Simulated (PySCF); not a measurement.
# C2H9BN2: spin-spin couplings at several levels of theory, part 4 of 4

PySCF 2.14.0. Atoms count from 0.

## Step 11: Spin-spin couplings: B3LYP/pcJ-0

Job settings and geometry (Å):

```
{"job": {"kind": "j", "xc": "B3LYP", "basis": "pcJ-0"}, "charge": 0, "multiplicity": 1}
C     -1.369869    -1.054164     0.043768
N     -0.279832    -0.147044     0.280519
C     -0.676342     1.084592     0.903234
B      1.053385    -0.470183    -0.079734
N      2.166867     0.370644     0.135047
H     -1.000735    -1.968220    -0.439330
H     -2.141899    -0.607171    -0.612546
H     -1.875673    -1.344361     0.985309
H     -1.402125     1.643837     0.281567
H     -1.157823     0.911874     1.885035
H      0.185482     1.744192     1.072499
H      1.249811    -1.544473    -0.607473
H      3.091259     0.089408    -0.153812
H      2.137218     1.286823     0.559323
```

With the program's defaults for keys left out, this is: B3LYP/pcJ-0 indirect spin-spin coupling, non-relativistic, gas phase.

The program printed:

```text
coarse grid: 10968 points
cycle   1  E = -215.6648448298  dE =  1.148e-01  |g| = 5.018e-01  |ddm| = 3.382e+00
cycle   2  E = -215.6427860679  dE =  2.206e-02  |g| = 6.053e-01  |ddm| = 1.111e+00
cycle   3  E = -215.7257706181  dE = -8.298e-02  |g| = 5.469e-02  |ddm| = 5.796e-01
cycle   4  E = -215.7263867183  dE = -6.161e-04  |g| = 2.397e-02  |ddm| = 7.136e-02
cycle   5  E = -215.7265189667  dE = -1.322e-04  |g| = 4.837e-03  |ddm| = 2.252e-02
cycle   6  E = -215.7265239576  dE = -4.991e-06  |g| = 1.454e-03  |ddm| = 5.309e-03
final grid: 103960 points
cycle   7  E = -215.7193330255  dE = -3.278e-05  |g| = 5.435e-03  |ddm| = 1.066e-02
cycle   8  E = -215.7193290694  dE =  3.956e-06  |g| = 6.546e-03  |ddm| = 8.231e-03
cycle   9  E = -215.7193377962  dE = -8.727e-06  |g| = 8.472e-04  |ddm| = 5.153e-03
cycle  10  E = -215.7193379058  dE = -1.096e-07  |g| = 4.254e-04  |ddm| = 1.011e-03
cycle  11  E = -215.7193379504  dE = -4.460e-08  |g| = 5.131e-05  |ddm| = 4.347e-04
cycle  12  E = -215.7193379510  dE = -5.335e-10  |g| = 7.392e-06  |ddm| = 4.151e-05
converged SCF energy = -215.7193379510

Indirect spin-spin couplings (Hz)
  i      j    bonds     total        FC       PSO       DSO        SD
  0 C    1 N    1     -7.853    -7.543     0.318    -0.097    -0.530
  0 C    2 C    2      0.345     0.620    -0.244    -0.031         -
  0 C    3 B    2      3.497     3.669    -0.123    -0.049     0.001
  0 C    4 N    3     -1.239    -1.258    -0.004     0.032    -0.010
  0 C    5 H    1    119.730   118.418     0.510     0.801         -
  0 C    6 H    1    118.011   116.546     0.656     0.808         -
  0 C    7 H    1    118.188   116.724     0.656     0.808         -
  0 C    8 H    3      1.582     1.647    -0.007    -0.058         -
  0 C    9 H    3      1.651     1.713    -0.010    -0.052         -
  0 C   10 H    3     10.001    10.248     0.295    -0.541         -
  0 C   11 H    3      6.419     6.463    -0.077     0.033         -
  0 C   13 H    4     -0.161    -0.009     0.192    -0.344         -
  1 N    2 C    1     -6.141    -5.910     0.390    -0.099    -0.521
  1 N    3 B    1    -25.603   -27.843     2.596    -0.136    -0.220
  1 N    4 N    2      0.181     0.199    -0.277     0.001     0.259
  1 N    5 H    2     -0.303    -0.217    -0.120     0.039    -0.005
  1 N    6 H    2      0.379     0.530    -0.199     0.053    -0.005
  1 N    7 H    2      0.376     0.526    -0.199     0.053    -0.004
  1 N    8 H    2      0.368     0.539    -0.216     0.051    -0.006
  1 N    9 H    2      0.382     0.554    -0.216     0.051    -0.007
  1 N   10 H    2     -0.605    -0.477    -0.159     0.035    -0.004
  1 N   11 H    2     -4.161    -4.561     0.358     0.005     0.037
  1 N   12 H    3     -3.690    -3.931     0.005     0.199     0.037
  1 N   13 H    3     -1.276    -1.506     0.153     0.012     0.065
  2 C    3 B    2      0.376     0.504    -0.048    -0.063    -0.016
  2 C    4 N    3     -1.172    -1.267     0.077    -0.000     0.018
  2 C    5 H    3     10.260    10.521     0.290    -0.550         -
  2 C    6 H    3      1.681     1.743    -0.012    -0.049         -
  2 C    7 H    3      1.593     1.657    -0.009    -0.055         -
  2 C    8 H    1    119.166   117.683     0.657     0.825         -
  2 C    9 H    1    119.170   117.688     0.656     0.825         -
  2 C   10 H    1    115.622   114.091     0.672     0.860         -
  2 C   11 H    3      4.033     4.233     0.229    -0.429         -
  2 C   12 H    4      0.321     0.526     0.213    -0.418         -
  3 B    4 N    1    -25.848   -28.114     2.526    -0.097    -0.162
  3 B    5 H    3      3.969     4.090    -0.301     0.195    -0.015
  3 B    6 H    3      2.290     2.553     0.207    -0.458    -0.012
  3 B    7 H    3      2.212     2.473     0.203    -0.452    -0.012
  3 B    8 H    3      1.604     1.859     0.231    -0.481    -0.004
  3 B    9 H    3      1.651     1.907     0.234    -0.486    -0.004
  3 B   10 H    3      2.105     2.358    -0.286     0.060    -0.027
  3 B   11 H    1    131.069   130.716    -0.847     1.155     0.043
  3 B   12 H    2      1.684     2.974    -0.461    -0.768    -0.061
  3 B   13 H    2     -1.010     0.301    -0.369    -0.840    -0.102
  4 N    5 H    4     -0.179    -0.239    -0.030     0.087     0.003
  4 N    6 H    4     -0.227    -0.300    -0.050     0.117     0.006
  4 N    7 H    4     -0.182    -0.255    -0.049     0.116     0.006
  4 N   10 H    4     -0.517    -0.490     0.035    -0.118     0.056
  4 N   11 H    2     -5.833    -6.240     0.313     0.071     0.024
  4 N   12 H    1    -72.841   -69.814    -2.599    -0.325    -0.102
  4 N   13 H    1    -69.346   -66.173    -2.708    -0.350    -0.115
  5 H    6 H    2    -13.210   -12.343     1.300    -2.167         -
  5 H    7 H    2    -13.196   -12.330     1.301    -2.167         -
  5 H    8 H    4     -0.871    -0.162     0.999    -1.708         -
  5 H    9 H    4     -0.867    -0.155     1.007    -1.719         -
  5 H   10 H    4      1.736     2.497     1.189    -1.950         -
  5 H   12 H    5     -0.396     0.007     0.472    -0.875         -
  5 H   13 H    5     -0.637    -0.042     0.735    -1.329         -
  6 H    7 H    2    -10.238    -9.498     1.296    -2.035         -
  6 H    8 H    4      0.408     0.122    -0.848     1.134         -
  6 H    9 H    4      0.340     0.707     0.332    -0.699         -
  6 H   10 H    4     -0.883    -0.195     0.988    -1.675         -
  6 H   11 H    4     -0.728    -0.278     0.547    -0.997         -
  6 H   12 H    5     -0.570    -0.005     0.728    -1.293         -
  6 H   13 H    5     -0.631    -0.149     0.608    -1.090         -
  7 H    8 H    4      0.307     0.689     0.364    -0.746         -
  7 H    9 H    4      0.406     0.121    -0.848     1.133         -
  7 H   10 H    4     -0.887    -0.201     0.980    -1.666         -
  7 H   11 H    4     -0.759    -0.313     0.542    -0.988         -
  7 H   12 H    5     -0.611    -0.046     0.728    -1.293         -
  7 H   13 H    5     -0.635    -0.154     0.604    -1.085         -
  8 H    9 H    2    -10.952   -10.230     1.291    -2.013         -
  8 H   10 H    2    -13.348   -12.578     1.213    -1.983         -
  8 H   11 H    4     -1.051    -0.450     0.852    -1.453         -
  8 H   12 H    5     -0.877    -0.173     0.847    -1.550         -
  8 H   13 H    5     -0.337    -0.160     0.225    -0.402         -
  9 H   10 H    2    -13.331   -12.559     1.215    -1.987         -
  9 H   11 H    4     -1.014    -0.409     0.858    -1.463         -
  9 H   12 H    5     -0.868    -0.160     0.855    -1.562         -
  9 H   13 H    5     -0.330    -0.152     0.229    -0.407         -
 10 H   11 H    4     -0.756    -0.139     0.792    -1.410         -
 10 H   12 H    5     -0.776    -0.103     0.765    -1.438         -
 10 H   13 H    5      1.135    -0.425    -1.907     3.467         -
 11 H   12 H    3      4.661     5.124    -0.111    -0.351         -
 11 H   13 H    3     11.557    12.987     1.515    -2.945         -
 12 H   13 H    2     -2.733    -1.343     3.628    -5.019         -
```

It took 14 s on 1 thread of Arm Neoverse N1, shared host; peak memory 0.48 GiB.

Key values: J(B3,H11) 131.1 Hz, J(C0,H5) 118.3 Hz, J(N4,H12) -71.1 Hz (means over like pairs).

## Step 12: Spin-spin couplings: B3LYP/def2-TZVP

Settings changed since step 11:

```diff
@@ -1,2 +1,2 @@
-{"job": {"kind": "j", "xc": "B3LYP", "basis": "pcJ-0"}, "charge": 0, "multiplicity": 1}
+{"job": {"kind": "j", "xc": "B3LYP", "basis": "def2-TZVP"}, "charge": 0, "multiplicity": 1}
 C     -1.369869    -1.054164     0.043768
```

Method: B3LYP/def2-TZVP indirect spin-spin coupling, non-relativistic, gas phase.

The program printed:

```text
coarse grid: 10968 points
cycle   1  E = -216.0926766271  dE =  3.366e-01  |g| = 5.212e-01  |ddm| = 2.506e+00
cycle   2  E = -216.0442130409  dE =  4.846e-02  |g| = 7.067e-01  |ddm| = 1.013e+00
cycle   3  E = -216.1578594142  dE = -1.136e-01  |g| = 6.791e-02  |ddm| = 6.251e-01
cycle   4  E = -216.1586968358  dE = -8.374e-04  |g| = 2.889e-02  |ddm| = 5.647e-02
cycle   5  E = -216.1588799953  dE = -1.832e-04  |g| = 4.865e-03  |ddm| = 1.832e-02
cycle   6  E = -216.1588836756  dE = -3.680e-06  |g| = 2.299e-03  |ddm| = 3.527e-03
final grid: 103960 points
cycle   7  E = -216.1491989265  dE = -5.760e-05  |g| = 8.474e-03  |ddm| = 6.253e-02
cycle   8  E = -216.1491835451  dE =  1.538e-05  |g| = 1.214e-02  |ddm| = 1.082e-02
cycle   9  E = -216.1492136385  dE = -3.009e-05  |g| = 9.797e-04  |ddm| = 6.162e-03
cycle  10  E = -216.1492138264  dE = -1.879e-07  |g| = 3.610e-04  |ddm| = 7.810e-04
cycle  11  E = -216.1492138553  dE = -2.887e-08  |g| = 1.116e-04  |ddm| = 2.825e-04
cycle  12  E = -216.1492138577  dE = -2.387e-09  |g| = 2.738e-05  |ddm| = 6.856e-05
cycle  13  E = -216.1492138578  dE = -1.390e-10  |g| = 3.648e-06  |ddm| = 1.797e-05
converged SCF energy = -216.1492138578

Indirect spin-spin couplings (Hz)
  i      j    bonds     total        FC       PSO       DSO        SD
  0 C    1 N    1    -11.294   -10.979     0.309    -0.091    -0.533
  0 C    2 C    2      2.287     2.567    -0.246    -0.034         -
  0 C    3 B    2      7.251     7.415    -0.105    -0.053    -0.006
  0 C    4 N    3     -1.772    -1.776    -0.015     0.033    -0.013
  0 C    5 H    1    133.224   131.662     0.856     0.706         -
  0 C    6 H    1    130.144   128.483     0.946     0.716         -
  0 C    7 H    1    130.306   128.645     0.945     0.716         -
  0 C    8 H    3      1.777     1.818     0.023    -0.064         -
  0 C    9 H    3      1.856     1.896     0.019    -0.058         -
  0 C   10 H    3     10.591    10.745     0.400    -0.554         -
  0 C   11 H    3      6.464     6.503    -0.067     0.028         -
  0 C   12 H    4      0.236     0.310     0.290    -0.364         -
  1 N    2 C    1     -9.505    -9.269     0.379    -0.093    -0.522
  1 N    3 B    1    -37.030   -38.971     2.290    -0.127    -0.222
  1 N    4 N    2      0.674     0.714    -0.252    -0.000     0.212
  1 N    5 H    2     -0.759    -0.627    -0.168     0.050    -0.014
  1 N    6 H    2      0.122     0.276    -0.210     0.063    -0.007
  1 N    7 H    2      0.120     0.272    -0.209     0.063    -0.006
  1 N    8 H    2      0.220     0.395    -0.226     0.061    -0.010
  1 N    9 H    2      0.231     0.408    -0.227     0.061    -0.011
  1 N   10 H    2     -1.205    -1.022    -0.212     0.047    -0.017
  1 N   11 H    2     -5.531    -5.887     0.323     0.014     0.018
  1 N   12 H    3     -3.795    -3.957    -0.045     0.205     0.001
  1 N   13 H    3     -1.130    -1.295     0.106     0.016     0.044
  2 C    3 B    2      2.547     2.670    -0.031    -0.067    -0.026
  2 C    4 N    3     -1.569    -1.651     0.065     0.000     0.018
  2 C    5 H    3     10.945    11.109     0.399    -0.563         -
  2 C    6 H    3      1.922     1.963     0.015    -0.056         -
  2 C    7 H    3      1.820     1.863     0.019    -0.061         -
  2 C    8 H    1    131.587   129.915     0.940     0.732         -
  2 C    9 H    1    131.590   129.918     0.940     0.732         -
  2 C   10 H    1    128.284   126.524     0.992     0.768         -
  2 C   11 H    3      4.171     4.305     0.304    -0.438         -
  2 C   12 H    4      0.387     0.491     0.324    -0.428         -
  3 B    4 N    1    -35.572   -37.398     2.049    -0.087    -0.135
  3 B    5 H    3      4.786     4.938    -0.322     0.191    -0.022
  3 B    6 H    3      2.164     2.323     0.326    -0.470    -0.015
  3 B    7 H    3      2.056     2.215     0.321    -0.465    -0.015
  3 B    8 H    3      1.645     1.773     0.373    -0.496    -0.005
  3 B    9 H    3      1.700     1.829     0.377    -0.501    -0.005
  3 B   10 H    3      2.644     2.874    -0.245     0.048    -0.033
  3 B   11 H    1    136.316   136.071    -1.010     1.097     0.158
  3 B   12 H    2      2.696     3.730    -0.170    -0.814    -0.050
  3 B   13 H    2     -0.189     0.852    -0.065    -0.891    -0.084
  4 N    5 H    4     -0.280    -0.319    -0.050     0.089    -0.000
  4 N    6 H    4     -0.365    -0.401    -0.088     0.119     0.005
  4 N    7 H    4     -0.313    -0.349    -0.087     0.118     0.005
  4 N   10 H    4     -0.651    -0.630     0.045    -0.118     0.052
  4 N   11 H    2     -7.756    -8.043     0.203     0.081     0.003
  4 N   12 H    1    -82.316   -78.773    -3.053    -0.246    -0.245
  4 N   13 H    1    -78.108   -74.449    -3.128    -0.271    -0.259
  5 H    6 H    2    -11.973   -11.670     2.070    -2.374         -
  5 H    7 H    2    -11.956   -11.654     2.071    -2.373         -
  5 H    8 H    4     -0.445    -0.073     1.378    -1.750         -
  5 H    9 H    4     -0.438    -0.063     1.387    -1.761         -
  5 H   10 H    4      2.360     2.741     1.610    -1.991         -
  5 H   12 H    5     -0.183     0.003     0.706    -0.893         -
  5 H   13 H    5     -0.320    -0.040     1.076    -1.356         -
  6 H    7 H    2     -9.304    -9.075     2.018    -2.247         -
  6 H    8 H    4      0.320     0.093    -0.915     1.142         -
  6 H    9 H    4      0.598     0.721     0.610    -0.734         -
  6 H   10 H    4     -0.469    -0.104     1.352    -1.718         -
  6 H   11 H    4     -0.430    -0.216     0.816    -1.030         -
  6 H   12 H    5     -0.296    -0.035     1.057    -1.318         -
  6 H   13 H    5     -0.349    -0.140     0.901    -1.110         -
  7 H    8 H    4      0.567     0.701     0.648    -0.782         -
  7 H    9 H    4      0.317     0.090    -0.915     1.141         -
  7 H   10 H    4     -0.476    -0.113     1.345    -1.708         -
  7 H   11 H    4     -0.458    -0.246     0.809    -1.021         -
  7 H   12 H    5     -0.334    -0.074     1.057    -1.318         -
  7 H   13 H    5     -0.352    -0.145     0.896    -1.104         -
  8 H    9 H    2    -10.287   -10.058     1.991    -2.221         -
  8 H   10 H    2    -12.144   -11.906     1.949    -2.187         -
  8 H   11 H    4     -0.752    -0.450     1.181    -1.483         -
  8 H   12 H    5     -0.453    -0.129     1.263    -1.587         -
  8 H   13 H    5     -0.221    -0.131     0.330    -0.420         -
  9 H   10 H    2    -12.124   -11.885     1.952    -2.191         -
  9 H   11 H    4     -0.720    -0.416     1.188    -1.493         -
  9 H   12 H    5     -0.440    -0.113     1.272    -1.599         -
  9 H   13 H    5     -0.215    -0.124     0.334    -0.425         -
 10 H   11 H    4     -0.374     0.013     1.057    -1.444         -
 10 H   12 H    5     -0.333    -0.076     1.219    -1.476         -
 10 H   13 H    5      0.286    -0.340    -2.931     3.556         -
 11 H   12 H    3      4.143     4.302     0.249    -0.407         -
 11 H   13 H    3     10.715    11.527     2.222    -3.035         -
 12 H   13 H    2     -3.935    -4.317     5.771    -5.389         -
```

Wall time 45 s (1 thread of Arm Neoverse N1, shared host); peak memory 0.86 GiB.

The basis is not made for couplings: without tight functions at the nuclei these values are rough.

In short: J(B3,H11) 136.3 Hz, J(C0,H5) 130.9 Hz, J(N4,H12) -80.2 Hz (means over like pairs).

## Step 13: Side by side: spin-spin couplings

Couplings (Hz), each a mean over the pairs like the one named, with basis size and wall time:

| run | B3–H11 | C0–H5 | N4–H12 | N1–B3 | B3–N4 | H5–H6 | C0–N1 | functions | time |
| --- | --- | --- | --- | --- | --- | --- | --- | --- | --- |
| HF/pcJ-1 | 151.2 | 168.4 | -103.8 | -45.0 | -43.2 | -27.2 | -26.7 | 225 | 37 s |
| LDA/pcJ-1 | 108.4 | 104.7 | -70.7 | -28.1 | -26.6 | -8.3 | -5.9 | 225 | 28 s |
| PBE/pcJ-1 | 131.8 | 126.3 | -79.6 | -32.8 | -31.4 | -11.6 | -8.9 | 225 | 38 s |
| KT2/pcJ-1 | 139.5 | 133.1 | -86.5 | -27.1 | -25.9 | -15.9 | -5.2 | 225 | 42 s |
| PBE0/pcJ-1 | 133.0 | 130.8 | -82.7 | -34.6 | -33.2 | -13.6 | -11.8 | 225 | 57 s |
| B97-2/pcJ-1 | 135.9 | 125.3 | -79.7 | -36.7 | -35.3 | -11.7 | -11.9 | 225 | 51 s |
| CAM-B3LYP/pcJ-1 | 137.8 | 136.1 | -85.9 | -35.1 | -33.8 | -13.4 | -12.9 | 225 | 69 s |
| BHandHLYP/pcJ-1 | 147.0 | 149.4 | -92.9 | -38.7 | -37.3 | -16.0 | -16.7 | 225 | 55 s |
| B3LYP/pcJ-0 | 131.1 | 118.3 | -71.1 | -25.6 | -25.8 | -12.4 | -7.0 | 92 | 14 s |
| B3LYP/def2-TZVP | 136.3 | 130.9 | -80.2 | -37.0 | -35.6 | -11.3 | -10.4 | 209 | 45 s |

## Step 14: Outcome

This closing draws on all 4 parts.

| quantity | value |
| --- | --- |
| point group | Cs |
| rotational constants (main isotopes) | 8.80, 3.58, 2.63 GHz |
| largest coupling of the table (HF/pcJ-1) | 1J(C,H) C0–H5, 168.4 Hz (mean over like pairs) |
| range of J(B3,H11), mean over like pairs | 108.4 to 151.2 Hz |

Single values in the summary come from the first sound run of each kind (HF/pcJ-1), which need not be the best level. The start of the PBE0/def2-SVP relaxation was shaken at random by about 0.01 Å, so part of the energy gained, and of the first lengths quoted, undoes that. The optimisation took 9 steps and gained 0.191 eV; among the close pairs (by a distance rule), B3–H11 changed most, from 1.165 to 1.213 Å. No frequency check was run at this level, so the end point may be a saddle. Hartree-Fock holds no correlation and is known to exaggerate Fermi-contact couplings, so these values are no estimate of measured ones. In the run at HF/pcJ-1, the largest coupling of the table is C0–H5 (mean over like pairs), 168.4 Hz, of which the Fermi-contact term gives 167.1 Hz. Couplings across rotatable bonds belong to this one conformer; where others are populated, the observed values are averages. The coupling B3–H11, as a mean over pairs of its kind, runs from 108.4 Hz (LDA/pcJ-1) to 151.2 Hz (HF/pcJ-1). Couplings from bases without tight functions are rough.
